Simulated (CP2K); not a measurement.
# PM3 run of CH6Sn (SMILES [CH3][SnH3]), part 2 of 2

CP2K 2026.2.

### Step 3. The distorted shape at the same level

molecule.pdb reads:

```
HETATM    1 C    MOL A   1       1.064   0.328   0.045  1.00  0.00           C
HETATM    2 Sn   MOL A   1      -0.950  -0.368   0.238  1.00  0.00          SN
HETATM    3 H    MOL A   1       1.300   0.628  -1.149  1.00  0.00           H
HETATM    4 H    MOL A   1       1.758  -0.450   0.360  1.00  0.00           H
HETATM    5 H    MOL A   1       1.214   1.210   0.668  1.00  0.00           H
HETATM    6 H    MOL A   1      -2.043   0.848  -0.262  1.00  0.00           H
HETATM    7 H    MOL A   1      -1.188  -1.755  -0.732  1.00  0.00           H
HETATM    8 H    MOL A   1      -1.280  -0.771   1.866  1.00  0.00           H
END
```

mol.inp reads:

```
&GLOBAL
    PROJECT mol
    RUN_TYPE ENERGY
    PRINT_LEVEL MEDIUM
&END

&FORCE_EVAL
    METHOD Quickstep
    &DFT
        CHARGE 0
        MULTIPLICITY 1
        &QS
            METHOD PM3
            EPS_DEFAULT 1.0E-10
            &SE
                &COULOMB
                    CUTOFF [angstrom] 50
                    RC_RANGE [angstrom] 0
                &END
                &EXCHANGE
                    CUTOFF [angstrom] 50
                    RC_RANGE [angstrom] 0
                &END
            &END
        &END
        &POISSON
            PERIODIC NONE
            POISSON_SOLVER ANALYTIC
        &END
        &SCF
            SCF_GUESS ATOMIC
            EPS_SCF 1.0E-07
            MAX_SCF 40
            &OT ON
                MINIMIZER DIIS
                PRECONDITIONER FULL_SINGLE_INVERSE
            &END
            &OUTER_SCF
                EPS_SCF 1.0E-07
                MAX_SCF 8
            &END
        &END
        &PRINT
            &MOMENTS
                PERIODIC F
                REFERENCE COM
                MAX_MOMENT 1
            &END
            &MO_CUBES
                NLUMO 1
                NHOMO -1
                WRITE_CUBE F
            &END
            &HIRSHFELD OFF
            &END
        &END
    &END
    &SUBSYS
        &CELL
            ABC [angstrom] 11.8 11 11
            PERIODIC NONE
        &END
        &TOPOLOGY
            COORD_FILE_NAME molecule.pdb
            COORD_FILE_FORMAT PDB
            CONN_FILE_FORMAT OFF
            &CENTER_COORDINATES
            &END
        &END
    &END
&END
```

Run with:

```
OMP_NUM_THREADS=1 cp2k.psmp mol.inp > mol.out
```

The log of the run:

```text
CP2K| version string:                                       CP2K version 2026.2
 CP2K| Input file name                                                   mol.inp

 GLOBAL| Basis set file name                                           BASIS_SET
 GLOBAL| Potential file name                                           POTENTIAL
 GLOBAL| Coordinate file name                                       molecule.pdb
 GLOBAL| Method name                                                        CP2K
 GLOBAL| Project name                                                        mol
 GLOBAL| Run type                                                         ENERGY
 GLOBAL| FFT library                                                       FFTW3
 GLOBAL| Diagonalization library                                       ScaLAPACK
 GLOBAL| Global print level                                               MEDIUM
 GLOBAL| Total number of message passing processes                             1
 GLOBAL| Number of threads for this process                                    1
 GLOBAL| CPU model name                                                  UNKNOWN

 CELL| Volume [angstrom^3]:                                          1427.800000
 CELL| Vector a [angstrom]:      11.800     0.000     0.000   |a| =    11.800000
 CELL| Vector b [angstrom]:       0.000    11.000     0.000   |b| =    11.000000
 CELL| Vector c [angstrom]:       0.000     0.000    11.000   |c| =    11.000000
 CELL| Angle (b,c), alpha [degree]:                                    90.000000
 CELL| Angle (a,c), beta  [degree]:                                    90.000000
 CELL| Angle (a,b), gamma [degree]:                                    90.000000
 CELL| Numerically orthorhombic:                                             YES
 CELL| Periodicity                                                          NONE

                                   2008 - 2015

 SEMIEMPIRICAL|                             Coulomb Integral cutoff/taper values
 SEMIEMPIRICAL| Cutoff [a.u.]                                             94.486
 SEMIEMPIRICAL| Taper  [a.u.]                                             94.486
 SEMIEMPIRICAL| Range  [a.u.]                                              0.000

 SEMIEMPIRICAL|                            Exchange Integral cutoff/taper values
 SEMIEMPIRICAL| Cutoff [a.u.]                                             94.486
 SEMIEMPIRICAL| Taper  [a.u.]                                             94.486
 SEMIEMPIRICAL| Range  [a.u.]                                              0.000

 ATOMIC KIND INFORMATION

  1. Atomic kind: C                                     Number of atoms:       1

     Orbital Basis Set                                             Carbon_STO-6G

       Number of orbital shell sets:                                           2
       Number of orbital shells:                                               2
       Number of primitive Cartesian functions:                               12
       Number of Cartesian basis functions:                                    4
       Number of spherical basis functions:                                    4
       Norm type:                                                              2

     AE Potential information for                                         Carbon
       Gaussian exponent of the core charge distribution:               3.373250
       Electronic configuration (s p d ...):                       2   2   0   0

  2. Atomic kind: SN                                    Number of atoms:       1

     Orbital Basis Set                                                Tin_STO-6G

       Number of orbital shell sets:                                           2
       Number of orbital shells:                                               2
       Number of primitive Cartesian functions:                               12
       Number of Cartesian basis functions:                                    4
       Number of spherical basis functions:                                    4
       Norm type:                                                              2

     AE Potential information for                                            Tin
       Gaussian exponent of the core charge distribution:               1.005986
       Electronic configuration (s p d ...):                       2   2   0   0

  3. Atomic kind: H                                     Number of atoms:       6

     Orbital Basis Set                                           Hydrogen_STO-6G

       Number of orbital shell sets:                                           1
       Number of orbital shells:                                               1
       Number of primitive Cartesian functions:                                6
       Number of Cartesian basis functions:                                    1
       Number of spherical basis functions:                                    1
       Norm type:                                                              2

     AE Potential information for                                       Hydrogen
       Gaussian exponent of the core charge distribution:              12.500000
       Electronic configuration (s p d ...):                       1   0   0   0

 MOLECULE KIND INFORMATION

 All atoms are their own molecule, skipping detailed information

 TOTAL NUMBERS AND MAXIMUM NUMBERS

  Total number of            - Atomic kinds:                                   3
                             - Atoms:                                          8
                             - Shell sets:                                    10
                             - Shells:                                        10
                             - Primitive Cartesian functions:                 60
                             - Cartesian basis functions:                     14
                             - Spherical basis functions:                     14

  Maximum angular momentum of the orbital basis functions:                     1

 MODULE QUICKSTEP: ATOMIC COORDINATES IN ANGSTROM

   Atom Kind Element         X             Y             Z       Z(eff)     Mass
      1    1 C     6      7.106500      6.100500      5.186500   4.0000  12.0107
      2    2 SN   50      5.092500      5.404500      5.379500   4.0000 118.7100
      3    3 H     1      7.342500      6.400500      3.992500   1.0000   1.0079
      4    3 H     1      7.800500      5.322500      5.501500   1.0000   1.0079
      5    3 H     1      7.256500      6.982500      5.809500   1.0000   1.0079
      6    3 H     1      3.999500      6.620500      4.879500   1.0000   1.0079
      7    3 H     1      4.854500      4.017500      4.409500   1.0000   1.0079
      8    3 H     1      4.762500      5.001500      7.007500   1.0000   1.0079

 SCF PARAMETERS         Density guess:                                    ATOMIC
                        --------------------------------------------------------
                        max_scf:                                              40
                        max_scf_history:                                       0
                        max_diis:                                              4
                        --------------------------------------------------------
                        eps_scf:                                        1.00E-07
                        eps_scf_history:                                0.00E+00
                        eps_diis:                                       0.00E+00
                        eps_eigval:                                     1.00E-05
                        --------------------------------------------------------
                        level_shift [a.u.]:                             0.000000
                        --------------------------------------------------------
                        Outer loop SCF in use
                        No variables optimised in outer loop
                        eps_scf                                         1.00E-07
                        max_scf                                                8
                        No outer loop optimization
                        step_size                                       5.00E-01

 PW_GRID| Information for grid number                                          1
 PW_GRID| Cutoff [a.u.]                                                      1.0
 PW_GRID| spherical cutoff:                                                   NO
 PW_GRID|   Bounds   1             -6       5                Points:          12
 PW_GRID|   Bounds   2             -4       4                Points:           9
 PW_GRID|   Bounds   3             -4       4                Points:           9
 PW_GRID| Volume element (a.u.^3)   9.913         Volume (a.u.^3)      9635.2721
 PW_GRID| Grid span                                                    FULLSPACE

 POISSON| Solver                                                        ANALYTIC
 POISSON| Periodicity                                                       NONE

 Extrapolation method: initial_guess

 Number of electrons:                                                         14
 Number of occupied orbitals:                                                  7
 Number of molecular orbitals:                                                 7

 Number of orbital functions:                                                 14
 Number of independent orbital functions:                                     14

 SCF WAVEFUNCTION OPTIMIZATION

  ----------------------------------- OT ---------------------------------------
  Minimizer      : DIIS                : direct inversion
                                         in the iterative subspace
                                         using   7 DIIS vectors
                                         safer DIIS on
  Preconditioner : FULL_SINGLE_INVERSE : inversion of
                                         H + eS - 2*(Sc)(c^T*H*c+const)(Sc)^T
  Precond_solver : DEFAULT
  stepsize       :    0.08000000                  energy_gap     :    0.08000000
  eps_taylor     :   0.10000E-15                  max_taylor     :             4
  ----------------------------------- OT ---------------------------------------

  Step     Update method      Time    Convergence         Total energy    Change
  ------------------------------------------------------------------------------
     1 OT DIIS     0.80E-01    0.0     0.37827279        -8.2640575085 -8.26E+00
     2 OT DIIS     0.80E-01    0.0     0.26109911        -9.1694938072 -9.05E-01
     3 OT DIIS     0.80E-01    0.0     0.21427644        -9.6017082677 -4.32E-01
     4 OT DIIS     0.80E-01    0.0     0.18125879        -9.8967166662 -2.95E-01
     5 OT DIIS     0.80E-01    0.0     0.10293720       -10.1266636534 -2.30E-01
     6 OT DIIS     0.80E-01    0.0     0.11186536       -10.1761321524 -4.95E-02
     7 OT DIIS     0.80E-01    0.0     0.09723186       -10.2391640716 -6.30E-02
     8 OT SD       0.80E-01    0.0     0.11329803       -10.2491743365 -1.00E-02
     9 OT SD       0.80E-01    0.0     0.11157102       -10.3390233442 -8.98E-02
    10 OT SD       0.80E-01    0.0     0.11445819       -10.4362099333 -9.72E-02
[... 26 lines of this table left out ...]
    37 OT DIIS     0.80E-01    0.0     0.00049882       -10.7032303671 -1.02E-05
    38 OT DIIS     0.80E-01    0.0     0.00041872       -10.7032458434 -1.55E-05
    39 OT DIIS     0.80E-01    0.0     0.00032797       -10.7032559780 -1.01E-05
    40 OT DIIS     0.80E-01    0.0     0.00028907       -10.7032610500 -5.07E-06

  Leaving inner SCF loop after reaching    40 steps.

  Core-core repulsion energy [eV]:                            476.30229854717868
  Core Hamiltonian energy [eV]:                              -406.21914374286399
  Two-electron integral energy [eV]:                         -722.66739950688236
  Electronic energy [eV]:                                    -767.55284349630517

  Total energy [eV]:                                         -291.25054494912649

  Atomic reference energy [eV]:                               292.65513954479775
  Heat of formation [kcal/mol]:                                32.39072342421583

  outer SCF iter =    1 RMS gradient =   0.29E-03 energy =        -10.7032610500

  ----------------------------------- OT ---------------------------------------
  Minimizer      : DIIS                : direct inversion
                                         in the iterative subspace
                                         using   7 DIIS vectors
                                         safer DIIS on
  Preconditioner : FULL_SINGLE_INVERSE : inversion of
                                         H + eS - 2*(Sc)(c^T*H*c+const)(Sc)^T
  Precond_solver : DEFAULT
  stepsize       :    0.08000000                  energy_gap     :    0.08000000
  eps_taylor     :   0.10000E-15                  max_taylor     :             4
  ----------------------------------- OT ---------------------------------------

  Step     Update method      Time    Convergence         Total energy    Change
  ------------------------------------------------------------------------------
     1 OT DIIS     0.80E-01    0.0     0.00028436       -10.7032655740 -4.52E-06
     2 OT DIIS     0.80E-01    0.0     0.00024277       -10.7032661605 -5.87E-07
     3 OT DIIS     0.80E-01    0.0     0.00010901       -10.7032677268 -1.57E-06
     4 OT DIIS     0.80E-01    0.0     0.00007688       -10.7032680674 -3.41E-07
     5 OT DIIS     0.80E-01    0.0     0.00004634       -10.7032684103 -3.43E-07
     6 OT DIIS     0.80E-01    0.0     0.00002632       -10.7032685364 -1.26E-07
     7 OT DIIS     0.80E-01    0.0     0.00001064       -10.7032685734 -3.70E-08
     8 OT DIIS     0.80E-01    0.0     0.00000751       -10.7032685755 -2.09E-09
     9 OT DIIS     0.80E-01    0.0     0.00000183       -10.7032685771 -1.58E-09
    10 OT DIIS     0.80E-01    0.0     0.00000143       -10.7032685771 -3.24E-11
    11 OT DIIS     0.80E-01    0.0     0.00000062       -10.7032685772 -4.30E-11
    12 OT DIIS     0.80E-01    0.0     0.00000012       -10.7032685772 -9.34E-12
    13 OT DIIS     0.80E-01    0.0     0.00000007       -10.7032685772 -1.83E-13

  *** SCF run converged in    13 steps ***

  Core-core repulsion energy [eV]:                            476.30229854717868
  Core Hamiltonian energy [eV]:                              -406.36411202687208
  Two-electron integral energy [eV]:                         -722.37787258816718
  Electronic energy [eV]:                                    -767.55304832095578

  Total energy [eV]:                                         -291.25074977377699

  Atomic reference energy [eV]:                               292.65513954479775
  Heat of formation [kcal/mol]:                                32.38600005519154

  outer SCF iter =    2 RMS gradient =   0.74E-07 energy =        -10.7032685772
  outer SCF loop converged in   2 iterations or   53 steps

 POPULATION ANALYSIS

  # Atom   Element   Kind        Atomic population                    Net charge
       1      C         1                 4.128640                     -0.128640
       2      SN        2                 4.045108                     -0.045108
       3      H         3                 0.941531                      0.058469
       4      H         3                 0.946502                      0.053498
       5      H         3                 0.946568                      0.053432
       6      H         3                 0.996933                      0.003067
       7      H         3                 0.997061                      0.002939
       8      H         3                 0.997658                      0.002342
 # Total charge                          14.000000                      0.000000

 SE_DIPOLE| Dipole type                                             non-periodic
 SE_DIPOLE| Moment [a.u.]          -0.20486712      -0.07317816       0.03063860
 SE_DIPOLE| Moment [Debye]         -0.52072022      -0.18600030       0.07787554
 SE_DIPOLE| Derivative [a.u.]       0.00000000       0.00000000       0.00000000

 *** WARNING in qs_scf_post_se.F:140 :: Printing of MO cube files not ***
 *** implemented for Semi-Empirical method.                           ***

 ENERGY| Total FORCE_EVAL ( QS ) energy [hartree]            -10.703268577191571

 MEMORY| Estimated peak process memory [MiB]                                 138

 -------------------------------------------------------------------------------
 ----                             MULTIGRID INFO                            ----
 -------------------------------------------------------------------------------
 total grid count     :           930              cutoff [a.u.]            1.00

 -------------------------------------------------------------------------------
 -                                                                             -
 -                                T I M I N G                                  -
 -                                                                             -
 -------------------------------------------------------------------------------
 SUBROUTINE                       CALLS  ASD         SELF TIME        TOTAL TIME
                                MAXIMUM       AVERAGE  MAXIMUM  AVERAGE  MAXIMUM
 CP2K                                 1  1.0    0.003    0.003    0.389    0.389
 qs_energies                          1  2.0    0.000    0.000    0.381    0.381
 scf_env_do_scf                       1  3.0    0.000    0.000    0.378    0.378
 scf_env_do_scf_inner_loop           53  4.0    0.003    0.003    0.369    0.369
 qs_scf_new_mos                      53  5.0    0.000    0.000    0.334    0.334
 qs_scf_loop_do_ot                   53  6.0    0.000    0.000    0.334    0.334
 ot_scf_mini                         53  7.0    0.000    0.000    0.318    0.318
 dbcsr_multiply_generic            1072 10.2    0.018    0.018    0.289    0.289
 ot_mini                             53  8.0    0.000    0.000    0.220    0.220
 qs_ot_get_derivative                53  9.0    0.000    0.000    0.182    0.182
 make_m2s                          2144 11.2    0.009    0.009    0.119    0.119
 qs_ot_get_derivative_diag           39 10.0    0.000    0.000    0.109    0.109
 multiply_cannon                   1072 11.2    0.050    0.050    0.082    0.082
 qs_ot_get_p                         55  7.9    0.000    0.000    0.069    0.069
 make_images                       2144 12.2    0.023    0.023    0.064    0.064
 -------------------------------------------------------------------------------

 -------------------------------------------------------------------------------
```

It took 0.62 s on 1 thread of Arm Neoverse V1, shared host.

### Step 4. Summary of results

This closing draws on all 2 parts.

At PM3:

```
                                                         quantity          value
                                        first shape: total energy   -10.71603 Eh
                                       first shape: dipole moment         0.54 D
                                   first shape: heat of formation  24.4 kcal/mol
                                    distorted shape: total energy   -10.70327 Eh
                                   distorted shape: dipole moment         0.56 D
                               distorted shape: heat of formation  32.4 kcal/mol
energy change with the C1–H3 bond stretched from 1.090 to 1.254 Å       0.347 eV
```

With the C1–H3 bond stretched from 1.090 to 1.254 Å the energy rises by 0.35 eV (8.0 kcal/mol). The first shape isn't relaxed at this level, so the change isn't measured from a minimum.
